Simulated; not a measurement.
# BiB: lattice vibrations and screening, part 4 of 4

This session takes BiB and sets out to relax the cell, relax to small forces and stress, get the zone-centre modes and read the electric field gradients at the nuclei.

DFT PBE, scalar-relativistic, plane waves, PAW. The steps go on from the part before. The cell was made up by rule, so the compound may not exist in this form.

### Step 6. Linear response at Γ

input.yaml reads:

```yaml
crystal:
  lattice:
    - [0.0, 4.4531890045, 3.3613108093]
    - [1.9454011871, 0.0, 3.3613108093]
    - [1.9454011871, 4.4531890045, 0.0]
  atoms:
    - { symbol: B, position: [0.0001068334, 0.0001068334, 0.9998931666] }
    - { symbol: Bi, position: [0.6665931566, 0.6665931566, 0.3334068434] }
basis:
  ecutwfc: 420
kpoints:
  mp_grid: { grid: [14, 14, 14] }
hamiltonian:
  xc: pbe
scf:
  occupations: { method: fermi_dirac, width: 0.15 }
output:
  eigenvalues: true
phonons:
  method: dfpt
  eigenvectors: true
```

The log of the run:

```text
Warning: RAYON_NUM_THREADS=1 ignored (pool sized by the plan → 1); use --threads N
zone centre: on kpoints.mp_grid the ground state, and the responses unless they are solved on pairs of k-points, stand on 428 of the mesh's 2744 k-points, reduced under 4 symmetry operations, with k and −k counted as one. Each operation leaves every solved displacement unchanged or reverses it
Engine: dft, x86_64-unknown-linux-gnu
Pseudopotentials: kind: paw
Pseudopotential: B, paw, valence charge 3, recommended cutoff 420 eV (normal), B.paw
Pseudopotential: Bi, paw, valence charge 15, recommended cutoff 420 eV (normal), Bi.paw
Functional definition: PBE
  parameter kappa = 0.804
  parameter beta = 0.06672455060314922
  exchange = pbe_x(kappa = kappa, mu = beta*pi^2/3)
  correlation = pbe_c(beta = beta)
Crystal: 2 atoms, lattice volume = 58.240 Å³
Basis set: ecut = 420 eV, 1151 PW (Γ), exchange–correlation on 80×80×80 points (8 copies of the dense FFT grid, shifted against one another)
Bands: 13, of which v1, the nominal top of the filled ones, is band 9 counted from 1 (8 counted from 0)
Symmetry: 4 space group operations
k-points: 428 of 2744 (time reversal used)
Non-local potential: B, projectors of the file, l = 0: 2, l = 1: 2, l = 2: 1
Non-local potential: Bi, projectors of the file, l = 0: 2, l = 1: 2, l = 2: 2, l = 3: 2
PAW form: soft (Blöchl's): semilocal exchange-correlation on the pseudo side does not see the compensation charge
PAW one-centre angular grid: B, 110 points (default); XC on 64 Gauss nodes
PAW one-centre angular grid: Bi, 590 points (default); XC on 64 Gauss nodes
Initial density: superposition of atomic densities (neutral atoms: chi_scale 0, normalization atom), corrected by the library's trained network
Initial wavefunctions: pseudopotential atomic-orbital guess
Functional: x = pbe(κ = 0.804, μ = 0.2195149727645171), c = pbe(β = 0.06672455060314922)
SCF iter   1: F=—  HF=-12549.978724 eV  |F-HF|=—  |Δ(HF+E_count)|=         —  Δρ=3.57e-3  dr2=1.18e-2  ethr=1.77e-3  ⟨swp⟩=5.6  Hψ=32888  notcnv=0
preconditioner: auto → Kerker (q_TF=auto, 2.243 Å⁻¹)  [metal: Δε(μ)=0.012 eV  Ē_g=9.606 eV  σ=0.150 eV  W_gap=0.02  n_scr=12 (ndim 8)  ℏωp=13.8 eV  f_vac=0.106  D(μ)=0.18/eV (n_scr^D=0)]
SCF iter   2: F=—  HF=-12549.977461 eV  |F-HF|=—  |Δ(HF+E_count)|=   1.26e-3  Δρ=2.09e-3  dr2=4.67e-3  ethr=6.57e-5  ⟨swp⟩=1.2  Hψ=9175  notcnv=0
SCF iter   3: F=—  HF=-12549.977190 eV  |F-HF|=—  |Δ(HF+E_count)|=   2.71e-4  Δρ=7.62e-4  dr2=9.61e-4  ethr=2.59e-5  ⟨swp⟩=2.5  Hψ=6912  notcnv=0
SCF iter   4: F=—  HF=-12549.977146 eV  |F-HF|=—  |Δ(HF+E_count)|=   4.34e-5  Δρ=3.13e-4  dr2=1.49e-4  ethr=5.34e-6  ⟨swp⟩=2.0  Hψ=6806  notcnv=0
SCF iter   5: F=—  HF=-12549.977214 eV  |F-HF|=—  |Δ(HF+E_count)|=   6.81e-5  Δρ=1.20e-4  dr2=1.60e-5  ethr=8.27e-7  ⟨swp⟩=2.1  Hψ=7085  notcnv=0
SCF iter   6: F=—  HF=-12549.977236 eV  |F-HF|=—  |Δ(HF+E_count)|=   2.19e-5  Δρ=3.32e-5  dr2=1.03e-6  ethr=8.88e-8  ⟨swp⟩=2.0  Hψ=7321  notcnv=0
SCF iter   7: F=—  HF=-12549.977238 eV  |F-HF|=—  |Δ(HF+E_count)|=   2.01e-6  Δρ=7.96e-6  dr2=6.49e-8  ethr=5.74e-9  ⟨swp⟩=2.0  Hψ=7501  notcnv=0
SCF iter   8: F=—  HF=-12549.977238 eV  |F-HF|=—  |Δ(HF+E_count)|=   1.22e-7  Δρ=2.53e-6  dr2=5.84e-9  ethr=3.61e-10  ⟨swp⟩=2.1  Hψ=7809  notcnv=0
SCF iter   9: F=—  HF=-12549.977238 eV  |F-HF|=—  |Δ(HF+E_count)|=   1.01e-8  Δρ=7.59e-7  dr2=4.52e-10  ethr=3.25e-11  ⟨swp⟩=3.0  Hψ=10336  notcnv=0
SCF iter  10: F=—  HF=-12549.977238 eV  |F-HF|=—  |Δ(HF+E_count)|=  6.38e-10  Δρ=2.08e-7  dr2=4.07e-11  ethr=2.51e-12  ⟨swp⟩=2.0  Hψ=7424  notcnv=0
SCF iter  11: F=-12549.977238 eV  HF=-12549.977238 eV  |F-HF|=3.64e-12  |Δ(HF+E_count)|=  5.28e-11  Δρ=6.59e-8  dr2=3.54e-12  ethr=1.00e-12  ⟨swp⟩=6.8  Hψ=25359  notcnv=0
the search or the solves at the SCF's close seem to have found levels that the self-consistency loop had missed (the run counts 1). By its estimate they hold under 1e-12 electrons; where the run keeps them, the occupations were computed again with them
SCF 1 converged in 11 iterations: F = -12549.977238 eV  dr2 = 3.54e-12
DFPT response loops at Γ: preconditioner auto → Kerker (q_TF=auto, 2.243 Å⁻¹) (partly filled bands, converged f_vac=0.095); β = 1.00, the filter's whole step (`scf.mixing.beta` (0.50) is not read by the response loops under this deck's `scf.mixing.preconditioner`; to damp them name `kerker` or `kerker_dos`, under which they read `scf.mixing.beta`, and type it under 1.00, their step now; both keys bind the ground state too); Broyden in place of MSR1
SCF converged after 11 iterations
Free energy (F): -12549.977238 eV
Harris-Foulkes:  -12549.977238 eV  (|F-HF|=3.64e-12)
Internal energy: -12549.961341 eV  (E = F + TS)
E sigma→0 (E₀):  -12549.969290 eV
Entropy (-TS):   -0.015898 eV (-7.949 meV/atom)
Fermi energy:    6.176370 eV
--- Per-component energies (eV) ---
  E_band       = -166.888844
  E_kinetic    = 346.427594
  E_local      = -1968.716822  (includes V_loc(G=0)·N_el)
  E_nonlocal   = 571.871731
  E_hartree    = 675.944027
  E_xc         = -179.321371
  E_vxc        = -177.326346  (∫ρ·V_xc dr)
  E_paw        = -10743.769153  (= ΣΔE_a)
  E_vpaw       = -291.032638  (= ΣTr[D̂ρ^β])
  E_aug_tail   = -0.000448  (compensation charges beyond the density's cutoff)
  E_ewald      = -1252.396897
  E_smearing   = -0.015898  (= −TS)
  E_closure    = 0.000000  (closes the sum)
  Σ components = -12549.977238   (vs F -12549.977238, Δ=0.00e0)
--- Band table (eV; the first three rows and the last of 428) ---
  k-point 0: bands = ["-17.0266", "-17.0264", "-16.9788", "-16.8639", "-16.8625", "-7.1483", "3.6028", "4.8290", "4.8633", "6.1709", "9.0144", "10.2738", "10.4116"]
  k-point 1: bands = ["-17.0264", "-17.0225", "-16.9762", "-16.8650", "-16.8629", "-7.0914", "3.6391", "4.0894", "4.6958", "6.7757", "9.0978", "10.3354", "10.5609"]
  k-point 2: bands = ["-17.0267", "-17.0113", "-16.9686", "-16.8685", "-16.8639", "-6.9224", "2.8683", "3.7506", "4.3422", "7.4345", "9.3219", "10.3710", "10.6185"]
  k-point 427: bands = ["-17.0344", "-16.9438", "-16.9198", "-16.8888", "-16.8700", "-5.4044", "-1.6114", "2.9351", "5.8331", "7.2885", "7.6622", "11.3825", "12.0836"]
--- Phonons (Γ-DFPT): 6 representative perturbations + reference, on 428 of 2744 k-points (Σ response iterations 18) ---
  k mesh reduced under 4 symmetry operations, with k and −k counted as one. Each operation leaves every solved displacement unchanged or reverses it
  ASR residual: 4.996e-5 → 0.000e0 eV/Å²; symmetrization residual: 3.367e-6 eV/Å²
  ASR residual per site (eV/Å²): 6.76e-6 5.00e-5
  Γ frequencies (cm⁻¹): -194.48 0.00 0.00 0.00 608.65 611.78
  non-analytic LO–TO correction: not included (Born effective charges unavailable; polar crystals: no LO–TO splitting at Γ)
```

Run time: 2 min. Hardware: 1 thread of an x86-64 CPU, shared host; peak memory 1.3 GiB.

Optical levels at the zone centre, without the three acoustic modes (i: imaginary):

```csv
cm⁻¹,modes
194i,1
609,1
612,1
```

Displacements in the most unstable mode (194i cm⁻¹), eigenvector over the root of the mass, scaled so that the longest move is 1.

```csv
atom,x,y,z
B1,0.00,-1.00,0.00
Bi2,0.00,0.05,0.00
```

Displacements in the highest mode (612 cm⁻¹), eigenvector over the root of the mass, scaled so that the longest move is 1.

```csv
atom,x,y,z
B1,1.00,0.00,0.00
Bi2,-0.05,0.00,0.00
```

### Step 7. Field gradients

input.yaml, as its differences from that of step 6:

```diff
@@ -17,5 +17,11 @@
 output:
+  forces: true
+  stress: true
   eigenvalues: true
-phonons:
-  method: dfpt
-  eigenvectors: true
+  efg: {}
+checkpoint:
+  read: start.run
+  write: ck
+  compress: false
+  write_wavefunctions: false
+  write_every: 100000
```

The log of the run (excerpt; [...] marks lines left out):

```text
Warning: RAYON_NUM_THREADS=1 ignored (pool sized by the plan → 1); use --threads N
Bi: output.efg is read without spin–orbit coupling, which moves field gradients at and beside such atoms by some per cent and up to a factor of two; PAW files take it under magnetization.noncollinear and magnetization.spin_orbit
[...]
[... 2 set-up lines as earlier in the session ...]
[...]
  atom   1  B  V_zz =    +0.316739   η = 0.0544   by run symmetry: allowed
            electrostatic potential = -322.475255 V   contact ρ = none
  atom   2  Bi V_zz =    +9.216432   η = 0.0665   by run symmetry: allowed
            electrostatic potential = -17825.496557 V   contact ρ = none
--- Band table (eV; the first three rows and the last of 428) ---
  k-point 0: bands = ["-17.0265", "-17.0264", "-16.9788", "-16.8638", "-16.8625", "-7.1483", "3.6028", "4.8290", "4.8633", "6.1709", "9.0144", "10.2738", "10.4116"]
[...]
```

Run time: 12 s. Hardware: 1 thread of an x86-64 CPU, shared host; peak memory 0.72 GiB.

Field gradients at the distinct sites:

| atom | V_zz (10²¹ V/m²) | η |
| --- | --- | --- |
| B1 | 0.317 | 0.05 |
| Bi2 | 9.22 | 0.07 |

### Step 8. What came out

The summary covers parts 1 to 4. Changes of volume or cell count from the first structure of part 1.

```
                                                               quantity                                                                      value
                                            relaxed cell (conventional)  a = 3.891 Å, b = 8.906 Å, c = 6.723 Å, α = 90.00°, β = 90.00°, γ = 90.00°
                                                   space group (0.01 Å)                                                              Fmm2 (No. 42)
                                                                 volume                                                              29.12 Å³/atom
formation energy (elements from runs with the same settings, not shown)                                                              +1.25 eV/atom
                                                     optical modes at Γ                                                           194i to 612 cm⁻¹
                                                  largest V_zz, in size                                                      9.22 ×10²¹ V/m² at Bi
```

In words: The cell grew by 12.6 % in volume on relaxing. The shape changed too: the edges of the input's cell moved by -2.9, +11.1, -6.3 %. 1 of the 3 optical modes at Γ is imaginary, down to 194i cm⁻¹: the structure is a saddle point and would distort without enlarging its cell. Bi2 feels the strongest gradient, 9.22 ×10²¹ V/m². η reaches 0.07, at a site without such an axis as would force it to zero. Spin-orbit coupling is left out, which matters for gradients at heavy nuclei. These runs have no spin-orbit coupling; with Bi it would split and shift bands. In a metal such response values depend on mesh and smearing, which were not converged here.
